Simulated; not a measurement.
# Nd3Au: one candidate of a structure search

The task: take a trial cell of Nd3Au to zero force and stress.

Computed with an electronic-structure code (DFT PBE, scalar-relativistic, plane waves, PAW; 4f electrons in the core of a trivalent norm-conserving potential, unless a step's input says otherwise).

## Step 1: Starting point

It takes space group Pm-3m (No. 221, cubic). The conventional cell has a = 4.839 Å, b = 4.839 Å, c = 4.839 Å, α = 90.00°, β = 90.00°, γ = 90.00°. Around Nd (site symmetry 4/mmm) lie 2 Au at 2.42 Å. Around Au (site symmetry m-3m) lie 6 Nd at 2.42 Å.

As a file:

```cif
data_structure
_symmetry_space_group_name_H-M 'Pm-3m'
_symmetry_Int_Tables_number 221
_cell_length_a 4.8387
_cell_length_b 4.8387
_cell_length_c 4.8387
_cell_angle_alpha 90.000
_cell_angle_beta 90.000
_cell_angle_gamma 90.000
_cell_volume 113.29
loop_
_atom_site_label
_atom_site_type_symbol
_atom_site_symmetry_multiplicity
_atom_site_Wyckoff_symbol
_atom_site_fract_x
_atom_site_fract_y
_atom_site_fract_z
_atom_site_occupancy
Nd1 Nd 3 c 0.00000 0.50000 0.50000 1
Au1 Au 1 b 0.50000 0.50000 0.50000 1
```

A structure generator made this guess: random cell by space group and Wyckoff sites (Pm-3m, No. 221). The dimensions are guesses.

## Step 2: Probe: one point on a coarse mesh

The input, input.yaml:

```yaml
crystal:
  lattice:
    - [4.83874203, 0.0, 0.0]
    - [0.0, 4.83874203, 0.0]
    - [0.0, 0.0, 4.83874203]
  atoms:
    - { symbol: Nd, position: [0.0, 0.5, 0.5] }
    - { symbol: Nd, position: [0.5, 0.0, 0.5] }
    - { symbol: Nd, position: [0.5, 0.5, 0.0] }
    - { symbol: Au, position: [0.5, 0.5, 0.5] }
basis:
  ecutwfc: 660
kpoints:
  mp_grid: { grid: [4, 4, 4] }
hamiltonian:
  xc: pbe
  pseudopotentials:
    kind: paw
    paw: { Nd: "pseudopotentials/pbe/nc/lanthanide_3plus/Nd.nc.paw" }
scf:
  occupations: { method: gaussian, width: 0.1 }
  lower_state_search: "off"
output:
  forces: true
  stress: true
  eigenvalues: true
```

Run with:

```bash
> dft run input.yaml --threads 1 --pin off --max-ram 2560MiB --backend cpu --events-out ev --progress --plain --runs-dir out
```

Output, shortened:

```text
[...]
SCF converged after 9 iterations
Free energy (F): -16259.253457 eV
[...]
E sigma→0 (E₀):  -16259.247252 eV
Entropy (-TS):   -0.012411 eV (-3.103 meV/atom)
Fermi energy:    13.410972 eV
[...]
--- Forces (eV/Å), atoms counted from 1 ---
  atom   1  Nd     0.00000000     0.00000000    -0.00000000
  atom   2  Nd    -0.00000000    -0.00000000    -0.00000000
  atom   3  Nd    -0.00000000     0.00000000     0.00000000
  atom   4  Au    -0.00000000    -0.00000000    -0.00000000
[...]
--- Stress (GPa, compression-positive) ---
       55.545506       0.000000       0.000000
        0.000000      55.545506       0.000000
        0.000000       0.000000      55.545506
  P = ⅓ Tr σ = 55.5455 GPa (555.455 kbar)
--- Band table (eV; the first three rows and the last of 10) ---
[...]
```

Wall time 5.7 s (1 thread of Intel Xeon at 2.70GHz, shared host); peak memory 0.42 GiB.

Read-out: pressure 55.5 GPa, largest force 0.00 eV/Å, gap on this mesh none (metal). A guess like this is first relaxed loosely on the coarse mesh.

## Step 3: Coarse relaxation

input.yaml, as its differences from that of step 2:

```diff
@@ -26 +26,6 @@
   eigenvalues: true
+relax:
+  adjacent_minimum: "off"
+  f_tol: 0.04
+  max_steps: 70
+  cell: { stress_tol: 0.4 }
```

Run with:

```bash
> dft run input.yaml --threads 1 --pin off --max-ram 2560MiB --backend cpu --events-out ev --progress --plain --runs-dir out
```

Output:

```text
Warning: RAYON_NUM_THREADS=1 ignored (pool sized by the plan → 1); use --threads N
Nd: read from a norm-conserving record beside PAW files; such a site has no one-centre terms, and under a hybrid no exact exchange with its core (scaled_semilocal), whatever hamiltonian.pseudopotentials.frozen_core_exchange says
Engine: dft, x86_64-unknown-linux-gnu
Pseudopotentials: kind: paw
Pseudopotential: Nd, nc, valence charge 11, recommended cutoff 653.07327 eV (normal), <dir>
Pseudopotential: Au, paw, valence charge 19, recommended cutoff 420 eV (normal), Au.paw
Functional definition: PBE
  parameter kappa = 0.804
  parameter beta = 0.06672455060314922
  exchange = pbe_x(kappa = kappa, mu = beta*pi^2/3)
  correlation = pbe_c(beta = beta)
Crystal: 4 atoms, lattice volume = 113.292 Å³
Basis set: ecut = 660 eV, 4385 PW (Γ), exchange–correlation on 90×90×90 points (8 copies of the dense FFT grid, shifted against one another)
Bands: 32, of which v1, the nominal top of the filled ones, is band 26 counted from 1 (25 counted from 0)
Symmetry: 48 space group operations
Space group: Pm-3m (ITA 221), of the structure as read, at distance tolerance 4.8e-5 Å
k-points: 10 of 64
Non-local potential: Nd, projectors of the file, l = 0: 2, l = 1: 2, l = 2: 2, l = 3: 1
Non-local potential: Au, projectors of the file, l = 0: 3, l = 1: 2, l = 2: 2, l = 3: 1
PAW form: soft (Blöchl's): semilocal exchange-correlation on the pseudo side does not see the compensation charge
PAW one-centre angular grid: Au, 590 points (default); XC on 64 Gauss nodes
Initial density: superposition of atomic densities (chi_scale 0.1, normalization cell, long waves kept (reshape's long-wave potential 0.00 eV rms))
Initial wavefunctions: pseudopotential atomic-orbital guess
Functional: x = pbe(κ = 0.804, μ = 0.2195149727645171), c = pbe(β = 0.06672455060314922)
SCF iter   1: F=—  HF=-16272.354319 eV  |F-HF|=—  |Δ(HF+E_count)|=         —  Δρ=2.04e-1  dr2=8.66e1  ethr=3.10e-3  ⟨swp⟩=5.0  Hψ=1168  notcnv=0
preconditioner: auto → Kerker (q_TF=auto, 2.396 Å⁻¹)  [metal: Δε(μ)=0.148 eV  Ē_g=4.169 eV  σ=0.100 eV  W_gap=0.48  n_scr=26 (ndim 8)  ℏωp=15.6 eV  f_vac=0.000  D(μ)=4.84/eV (n_scr^D=32)]
SCF iter   2: F=—  HF=-16262.083573 eV  |F-HF|=—  |Δ(HF+E_count)|=    1.03e1  Δρ=8.07e-2  dr2=1.38e1  ethr=3.10e-3  ⟨swp⟩=3.0  Hψ=853  notcnv=0  defer=6
preconditioner: auto → Resta (q_TF=auto, 2.396 Å⁻¹)  ε∞=3.9  [insulator: Δε(μ)=0.139 eV  Ē_g=12.655 eV  σ=0.100 eV  W_gap=0.67  n_scr=26 (ndim 8)  ℏωp=21.5 eV  f_vac=0.001  D(μ)=2.82/eV (n_scr^D=18)  ε∞_Penn≈3.9]
SCF iter   3: F=—  HF=-16259.605800 eV  |F-HF|=—  |Δ(HF+E_count)|=    2.48e0  Δρ=2.26e-2  dr2=1.42e0  ethr=3.10e-3  ⟨swp⟩=3.0  Hψ=747  notcnv=0  defer=5
SCF iter   4: F=—  HF=-16259.254344 eV  |F-HF|=—  |Δ(HF+E_count)|=   3.51e-1  Δρ=2.69e-3  dr2=4.72e-3  ethr=2.73e-3  ⟨swp⟩=2.7  Hψ=561  notcnv=0  defer=8
SCF iter   5: F=—  HF=-16259.254332 eV  |F-HF|=—  |Δ(HF+E_count)|=   1.22e-5  Δρ=1.14e-3  dr2=3.45e-3  ethr=9.08e-6  ⟨swp⟩=2.6  Hψ=666  notcnv=0  defer=6
SCF iter   6: F=—  HF=-16259.253505 eV  |F-HF|=—  |Δ(HF+E_count)|=   8.27e-4  Δρ=1.67e-4  dr2=5.42e-5  ethr=6.64e-6  ⟨swp⟩=2.0  Hψ=392  notcnv=0  defer=6
SCF iter   7: F=—  HF=-16259.253458 eV  |F-HF|=—  |Δ(HF+E_count)|=   4.75e-5  Δρ=2.87e-5  dr2=1.65e-6  ethr=1.04e-7  ⟨swp⟩=2.1  Hψ=510  notcnv=0  defer=6
SCF iter   8: F=—  HF=-16259.253457 eV  |F-HF|=—  |Δ(HF+E_count)|=   1.34e-7  Δρ=1.64e-5  dr2=7.46e-7  ethr=1.92e-10  ⟨swp⟩=11.0  Hψ=1737  notcnv=0
SCF iter   9: F=-16259.253457 eV  HF=-16259.253457 eV  |F-HF|=5.08e-8  |Δ(HF+E_count)|=   1.71e-7  Δρ=4.83e-6  dr2=5.74e-8  ethr=1.92e-10  ⟨swp⟩=3.9  Hψ=1255  notcnv=0
SCF 1 converged in 9 iterations: F = -16259.253457 eV  dr2 = 5.74e-8
relax step   1: F+E_penalty+E_count = -16259.25345720 eV  Δ(F+E_penalty+E_count) = +0.000e0 eV  max|allowed force component| = 3.418e-29 eV/Å  Δτ_max = 0.0000 Å  P = +55.546 GPa  Ω = 113.292 Å³  (9 SCF iters, dr2 threshold 1.00e-7 eV, accepted)
Crystal: 4 atoms, lattice volume = 130.681 Å³
Basis set: ecut = 660 eV, 4945 PW (Γ), exchange–correlation on 90×90×90 points (8 copies of the dense FFT grid, shifted against one another)
Initial density: handed on by an earlier stage of this run
Initial wavefunctions: those handed on with the density
iter 1 solved again at ethr=1.11e-3 eV; its pass at ethr=3.10e-3 eV (dr2=5.79e-1 eV) is discarded
SCF iter   1: F=—  HF=-16263.960112 eV  |F-HF|=—  |Δ(HF+E_count)|=         —  Δρ=1.39e-2  dr2=5.92e-1  ethr=1.11e-3  ⟨swp⟩=1.0  Hψ=1946  notcnv=0
preconditioner: auto → Kerker (q_TF=auto, 2.340 Å⁻¹)  [metal: Δε(μ)=0.068 eV  Ē_g=6.080 eV  σ=0.100 eV  W_gap=0.36  n_scr=26 (ndim 8)  ℏωp=14.5 eV  f_vac=0.007  D(μ)=4.29/eV (n_scr^D=26)]
SCF iter   2: F=—  HF=-16263.837155 eV  |F-HF|=—  |Δ(HF+E_count)|=   1.23e-1  Δρ=6.68e-3  dr2=8.55e-2  ethr=1.11e-3  ⟨swp⟩=2.0  Hψ=473  notcnv=0
preconditioner: auto → Resta (q_TF=auto, 2.340 Å⁻¹)  ε∞=7.2  [insulator: Δε(μ)=0.126 eV  Ē_g=5.851 eV  σ=0.100 eV  W_gap=0.61  n_scr=26 (ndim 8)  ℏωp=14.5 eV  f_vac=0.005  D(μ)=3.67/eV (n_scr^D=26)  ε∞_Penn≈7.2]
SCF iter   3: F=—  HF=-16263.815830 eV  |F-HF|=—  |Δ(HF+E_count)|=   2.13e-2  Δρ=2.00e-3  dr2=6.43e-3  ethr=1.64e-4  ⟨swp⟩=2.3  Hψ=522  notcnv=0
SCF iter   4: F=—  HF=-16263.814937 eV  |F-HF|=—  |Δ(HF+E_count)|=   8.94e-4  Δρ=4.56e-4  dr2=6.97e-4  ethr=1.24e-5  ⟨swp⟩=2.0  Hψ=566  notcnv=0
SCF iter   5: F=—  HF=-16263.814852 eV  |F-HF|=—  |Δ(HF+E_count)|=   8.50e-5  Δρ=1.98e-4  dr2=9.24e-5  ethr=1.34e-6  ⟨swp⟩=2.0  Hψ=408  notcnv=0
SCF iter   6: F=—  HF=-16263.814783 eV  |F-HF|=—  |Δ(HF+E_count)|=   6.90e-5  Δρ=3.75e-5  dr2=2.83e-6  ethr=1.78e-7  ⟨swp⟩=2.0  Hψ=404  notcnv=0
SCF iter   7: F=-16263.814783 eV  HF=-16263.814783 eV  |F-HF|=6.31e-8  |Δ(HF+E_count)|=   6.62e-7  Δρ=1.45e-5  dr2=3.65e-7  ethr=7.69e-10  ⟨swp⟩=9.0  Hψ=1638  notcnv=0
SCF 2 converged in 7 iterations: F = -16263.814783 eV  dr2 = 3.65e-7
relax step   2: F+E_penalty+E_count = -16263.81478321 eV  Δ(F+E_penalty+E_count) = -4.561e0 eV  max|allowed force component| = 4.181e-29 eV/Å  Δτ_max = 0.0000 Å  P = +30.630 GPa  Ω = 130.681 Å³  energy of the carried Pulay correction = -5.719e-4 eV  (7 SCF iters, dr2 threshold 4.00e-7 eV, accepted)
Crystal: 4 atoms, lattice volume = 149.765 Å³
Basis set: ecut = 660 eV, 5743 PW (Γ), exchange–correlation on 90×90×90 points (8 copies of the dense FFT grid, shifted against one another)
iter 1 solved again at ethr=1.28e-3 eV; its pass at ethr=3.10e-3 eV (dr2=6.65e-1 eV) is discarded
SCF iter   1: F=—  HF=-16266.604340 eV  |F-HF|=—  |Δ(HF+E_count)|=         —  Δρ=1.39e-2  dr2=6.87e-1  ethr=1.28e-3  ⟨swp⟩=1.0  Hψ=1927  notcnv=0
preconditioner: auto → LDOS  [metal: Δε(μ)=0.064 eV  Ē_g=5.669 eV  σ=0.100 eV  W_gap=0.32  n_scr=26 (ndim 8)  ℏωp=13.6 eV  f_vac=0.014  D(μ)=5.25/eV (n_scr^D=32)  β→1.0]
SCF iter   2: F=—  HF=-16266.856024 eV  |F-HF|=—  |Δ(HF+E_count)|=   2.52e-1  Δρ=2.79e-2  dr2=2.01e0  ethr=1.28e-3  ⟨swp⟩=3.1  Hψ=784  notcnv=0  recentre
preconditioner: auto → Kerker (q_TF=auto, 2.287 Å⁻¹)  [metal: Δε(μ)=0.095 eV  Ē_g=4.754 eV  σ=0.100 eV  W_gap=0.46  n_scr=26 (ndim 8)  ℏωp=13.6 eV  f_vac=0.007  D(μ)=2.47/eV (n_scr^D=18)  β→0.5]
SCF iter   3: F=—  HF=-16266.450312 eV  |F-HF|=—  |Δ(HF+E_count)|=   4.06e-1  Δρ=3.36e-3  dr2=2.05e-2  ethr=1.28e-3  ⟨swp⟩=3.0  Hψ=689  notcnv=0  defer=2
SCF iter   4: F=—  HF=-16266.444714 eV  |F-HF|=—  |Δ(HF+E_count)|=   5.60e-3  Δρ=1.02e-3  dr2=3.75e-3  ethr=3.94e-5  ⟨swp⟩=2.0  Hψ=646  notcnv=0  defer=3
SCF iter   5: F=—  HF=-16266.443996 eV  |F-HF|=—  |Δ(HF+E_count)|=   7.18e-4  Δρ=3.90e-4  dr2=5.02e-4  ethr=7.22e-6  ⟨swp⟩=2.0  Hψ=402  notcnv=0  defer=3
SCF iter   6: F=—  HF=-16266.443902 eV  |F-HF|=—  |Δ(HF+E_count)|=   9.36e-5  Δρ=1.82e-4  dr2=1.05e-4  ethr=9.66e-7  ⟨swp⟩=2.1  Hψ=401  notcnv=0  defer=3
SCF iter   7: F=—  HF=-16266.443814 eV  |F-HF|=—  |Δ(HF+E_count)|=   8.86e-5  Δρ=4.42e-5  dr2=5.22e-6  ethr=2.02e-7  ⟨swp⟩=2.0  Hψ=413  notcnv=0  defer=3
SCF iter   8: F=-16266.443815 eV  HF=-16266.443815 eV  |F-HF|=2.19e-7  |Δ(HF+E_count)|=   8.64e-7  Δρ=1.27e-5  dr2=2.63e-7  ethr=7.69e-10  ⟨swp⟩=6.6  Hψ=1669  notcnv=0
SCF 3 converged in 8 iterations: F = -16266.443815 eV  dr2 = 2.63e-7
relax step   3: F+E_penalty+E_count = -16266.44381499 eV  Δ(F+E_penalty+E_count) = -2.629e0 eV  max|allowed force component| = 8.257e-29 eV/Å  Δτ_max = 0.0000 Å  P = +15.016 GPa  Ω = 149.765 Å³  energy of the carried Pulay correction = -1.113e-3 eV  (8 SCF iters, dr2 threshold 4.00e-7 eV, accepted)
[... 12 lines left out ...]
relax step   4: F+E_penalty+E_count = -16267.70664904 eV  Δ(F+E_penalty+E_count) = -1.263e0 eV  max|allowed force component| = 5.259e-30 eV/Å  Δτ_max = 0.0000 Å  P = +5.265 GPa  Ω = 170.622 Å³  energy of the carried Pulay correction = -1.623e-3 eV  (7 SCF iters, dr2 threshold 4.00e-7 eV, accepted)
[... 13 lines left out ...]
relax step   5: F+E_penalty+E_count = -16267.96750155 eV  Δ(F+E_penalty+E_count) = -2.609e-1 eV  max|allowed force component| = 1.078e-29 eV/Å  Δτ_max = 0.0000 Å  P = -1.044 GPa  Ω = 193.227 Å³  energy of the carried Pulay correction = -2.101e-3 eV  (8 SCF iters, dr2 threshold 4.00e-7 eV, accepted)
[... 11 lines left out ...]
relax step   6: F+E_penalty+E_count = -16267.98272012 eV  Δ(F+E_penalty+E_count) = -1.522e-2 eV  max|allowed force component| = 1.052e-29 eV/Å  Δτ_max = 0.0000 Å  P = +0.050 GPa  Ω = 188.438 Å³  energy of the carried Pulay correction = -2.005e-3 eV  (6 SCF iters, dr2 threshold 4.00e-7 eV, accepted)
[... 13 lines left out ...]
relax step   7: F+E_penalty+E_count = -16268.13059884 eV  Δ(F+E_penalty+E_count) = -1.479e-1 eV  max|allowed force component| = 1.141e-29 eV/Å  Δτ_max = 0.0000 Å  P = +1.159 GPa  Ω = 188.438 Å³  stress off target by 1.16e0 GPa  SCF on the basis re-selected at this cell (its energy is not comparable with the rows above)  (8 SCF iters)
[... 12 lines left out ...]
relax step   8: F+E_penalty+E_count = -16268.15114273 eV  Δ(F+E_penalty+E_count) = -2.054e-2 eV  max|allowed force component| = 1.609e-28 eV/Å  Δτ_max = 0.0000 Å  P = +0.235 GPa  Ω = 193.250 Å³  energy of the carried Pulay correction = -9.761e-5 eV  (6 SCF iters, dr2 threshold 4.00e-7 eV, accepted)
iter 1 solved again at ethr=1.89e-6 eV; its pass at ethr=3.10e-3 eV (dr2=9.81e-4 eV) is discarded
SCF iter   1: F=—  HF=-16268.144151 eV  |F-HF|=—  |Δ(HF+E_count)|=         —  Δρ=3.33e-4  dr2=4.05e-5  ethr=1.89e-6  ⟨swp⟩=3.8  Hψ=2065  notcnv=0
preconditioner: auto → LDOS  [metal: Δε(μ)=0.062 eV  Ē_g=4.328 eV  σ=0.100 eV  W_gap=0.32  n_scr=32 (ndim 8)  ℏωp=11.9 eV  f_vac=0.033  D(μ)=6.59/eV (n_scr^D=56)  β→1.0]
SCF iter   2: F=—  HF=-16268.151613 eV  |F-HF|=—  |Δ(HF+E_count)|=   7.46e-3  Δρ=3.80e-5  dr2=1.76e-5  ethr=7.78e-8  ⟨swp⟩=3.9  Hψ=561  notcnv=0
SCF iter   3: F=—  HF=-16268.151586 eV  |F-HF|=—  |Δ(HF+E_count)|=   2.78e-5  Δρ=3.33e-5  dr2=4.43e-6  ethr=3.38e-8  ⟨swp⟩=2.0  Hψ=386  notcnv=0
SCF iter   4: F=—  HF=-16268.151162 eV  |F-HF|=—  |Δ(HF+E_count)|=   4.24e-4  Δρ=3.40e-5  dr2=3.03e-6  ethr=8.52e-9  ⟨swp⟩=2.0  Hψ=364  notcnv=0
SCF iter   5: F=—  HF=-16268.151207 eV  |F-HF|=—  |Δ(HF+E_count)|=   4.55e-5  Δρ=9.36e-6  dr2=8.50e-8  ethr=5.82e-9  ⟨swp⟩=2.0  Hψ=350  notcnv=0
SCF iter   6: F=—  HF=-16268.151211 eV  |F-HF|=—  |Δ(HF+E_count)|=   3.48e-6  Δρ=1.41e-6  dr2=8.95e-9  ethr=1.64e-10  ⟨swp⟩=2.3  Hψ=472  notcnv=0
SCF iter   7: F=-16268.151211 eV  HF=-16268.151211 eV  |F-HF|=7.06e-10  |Δ(HF+E_count)|=  9.64e-11  Δρ=4.79e-7  dr2=1.67e-9  ethr=4.92e-12  ⟨swp⟩=6.1  Hψ=1247  notcnv=0
SCF 9 converged in 7 iterations: F = -16268.151211 eV  dr2 = 1.67e-9
relax step   9: F+E_penalty+E_count = -16268.15121072 eV  Δ(F+E_penalty+E_count) = -6.799e-5 eV  max|allowed force component| = 6.311e-29 eV/Å  Δτ_max = 0.0000 Å  P = +0.233 GPa  Ω = 193.250 Å³  stress off target by 2.33e-1 GPa  SCF on the basis re-selected at this cell (its energy is not comparable with the rows above)  (7 SCF iters)
basis re-selected at this cell: Δ(F+E_penalty+E_count) = -6.799e-5 eV, ΔP = -0.002 GPa vs the last step (what re-selecting the basis moved, of the pressure what is left beyond the Pulay correction that the steps carried, after the strain that the cell walked since its last selection, with what the two solves' SCF thresholds leave and, on support functions, any second-order correction that the steps lacked; it is no measure of the basis error at this ecutwfc). This SCF's stress stands 2.33e-1 GPa from its target on what of the cell is left free (relax.cell.stress_tol is 4.00e-1 GPa) and its largest allowed force component is 6.31e-29 eV/Å (relax.f_tol is 4.00e-2 eV/Å): within both
SCF converged after 7 iterations
Free energy (F): -16268.151211 eV
Harris-Foulkes:  -16268.151211 eV  (|F-HF|=7.06e-10)
Internal energy: -16268.118550 eV  (E = F + TS)
E sigma→0 (E₀):  -16268.134880 eV
Entropy (-TS):   -0.032661 eV (-8.165 meV/atom)
Fermi energy:    6.877601 eV
--- Per-component energies (eV) ---
  E_band       = -871.147526
  E_kinetic    = 1318.254984
  E_local      = -6524.577777  (includes V_loc(G=0)·N_el)
  E_nonlocal   = 225.917713
  E_hartree    = 2638.712242
  E_xc         = -987.107037
  E_vxc        = -808.707090  (∫ρ·V_xc dr)
  E_paw        = -9704.698302  (= ΣΔE_a)
  E_vpaw       = -359.462531  (= ΣTr[D̂ρ^β])
  E_aug_tail   = 0.000080  (compensation charges beyond the density's cutoff)
  E_ewald      = -3234.620453
  E_smearing   = -0.032661  (= −TS)
  E_closure    = -0.000000  (closes the sum)
  Σ components = -16268.151211   (vs F -16268.151211, Δ=0.00e0)
--- Forces (eV/Å), atoms counted from 1 ---
  atom   1  Nd    -0.00000000    -0.00000000     0.00000000
  atom   2  Nd    -0.00000000    -0.00000000    -0.00000000
  atom   3  Nd     0.00000000     0.00000000    -0.00000000
  atom   4  Au     0.00000000    -0.00000000    -0.00000000
  max |Σ_I F_I| component: 9.26e-29 eV/Å
--- Stress (GPa, compression-positive) ---
        0.233451      -0.000000       0.000000
       -0.000000       0.233451      -0.000000
        0.000000      -0.000000       0.233451
  P = ⅓ Tr σ = 0.2335 GPa (2.335 kbar)
--- Band table (eV; the first three rows and the last of 10) ---
  k-point 0: bands = ["-100.0267", "-51.4213", "-51.4213", "-51.4213", "-32.0553", "-32.0256", "-32.0256", "-13.2300", "-13.2300", "-13.2300", "-13.1110", "-13.1110", "-13.1110", "-12.9591", "-12.9591", "-12.9591", "0.9056", "0.9204", "0.9204", "1.1783", "1.1783", "1.1783", "4.8590", "6.3297", "6.3297", "7.4020", "7.4020", "7.4020", "8.3742", "8.3742", "8.3742", "8.9614"]
  k-point 1: bands = ["-100.0267", "-51.4214", "-51.4213", "-51.4213", "-32.0512", "-32.0283", "-32.0256", "-13.2113", "-13.2113", "-13.2104", "-13.1182", "-13.1182", "-13.1125", "-13.0226", "-12.9729", "-12.9729", "0.9231", "0.9287", "1.1829", "1.2742", "1.2742", "1.5060", "5.1214", "6.1339", "6.6865", "7.2071", "7.2071", "7.5189", "7.6091", "7.8380", "7.8380", "8.6856"]
  k-point 2: bands = ["-100.0267", "-51.4215", "-51.4213", "-51.4213", "-32.0454", "-32.0327", "-32.0255", "-13.1842", "-13.1842", "-13.1532", "-13.1332", "-13.1332", "-13.1230", "-13.1141", "-12.9873", "-12.9873", "0.9258", "0.9431", "1.1876", "1.3766", "1.3766", "2.3641", "5.2322", "5.7959", "6.9351", "6.9351", "7.0222", "7.2903", "7.5904", "7.5904", "7.7075", "8.1113"]
  k-point 9: bands = ["-100.0267", "-51.4215", "-51.4215", "-51.4215", "-32.0326", "-32.0326", "-32.0326", "-13.3534", "-13.2392", "-13.2392", "-13.2392", "-13.0298", "-13.0298", "-13.0298", "-13.0017", "-13.0017", "1.5663", "1.5663", "1.5663", "1.8218", "1.8218", "3.8010", "4.8173", "4.8173", "4.8173", "6.1090", "7.6108", "7.6108", "7.6108", "8.1111", "8.1111", "8.1111"]
--- Relaxed structure (7 steps of the walk, 7 accepted, 2 SCFs on fresh bases) ---
  F+E_penalty+E_count = -16268.15121072 eV   max|allowed force component| = 6.311e-29 eV/Å   (the final SCF, on the basis selected at the relaxed cell)
  cell:  # Å, volume = 193.2496 Å³
    - [5.7814863584742096, 2.8241957075115944e-33, -6.419766481290786e-34]
    - [2.8241957075115944e-33, 5.7814863584742096, 5.135813185032629e-34]
    - [-6.419766481290786e-34, -1.0271626370065257e-33, 5.7814863584742096]
  atoms:
    - { symbol: Nd, position: [-1.2146693090157995e-38, 0.5000000000000001, 0.5000000000000001] }
    - { symbol: Nd, position: [0.5000000000000001, 4.415829235127493e-39, 0.5000000000000001] }
    - { symbol: Nd, position: [0.5000000000000001, 0.5000000000000001, 7.085571274844038e-40] }
    - { symbol: Au, position: [0.5000000000000001, 0.5000000000000001, 0.5000000000000001] }
```

Run time: 60 s. Hardware: 1 thread of Intel Xeon at 2.70GHz, shared host; peak memory 0.52 GiB.

Relaxation path:

```
step  E - E(step 1) (eV/cell)  largest force component (eV/Å)  pressure (GPa)  volume (Å³)
   1                   0.0000                          0.0000           55.55       113.29
   2                  -4.5613                          0.0000           30.63       130.68
   3                  -7.1904                          0.0000           15.02       149.77
   4                  -8.4532                          0.0000            5.27       170.62
   5                  -8.7140                          0.0000           -1.04       193.23
   6                  -8.7293                          0.0000            0.05       188.44
   7                  -8.8771                          0.0000            1.16       188.44
   8                  -8.8977                          0.0000            0.24       193.25
   9                  -8.8978                          0.0000            0.23       193.25
```

Step 1 is the start. Steps 7, 9 each repeat the geometry before them on a plane-wave basis chosen anew, so the energy can jump there without any move.

|  | before | after | change |
| --- | --- | --- | --- |
| a (Å) | 4.839 | 5.781 | +19.5 % |
| b (Å) | 4.839 | 5.781 | +19.5 % |
| c (Å) | 4.839 | 5.781 | +19.5 % |
| volume (Å³/atom) | 28.32 | 48.31 | +70.6 % |
| shortest distance (Å) | 2.419 | 2.891 | +19.5 % |
| space group (0.01 Å) | Pm-3m | Pm-3m | same |

The run keeps the 48 symmetry operations of the start, so it could not have lowered the symmetry.

[end of part 1 of 2]
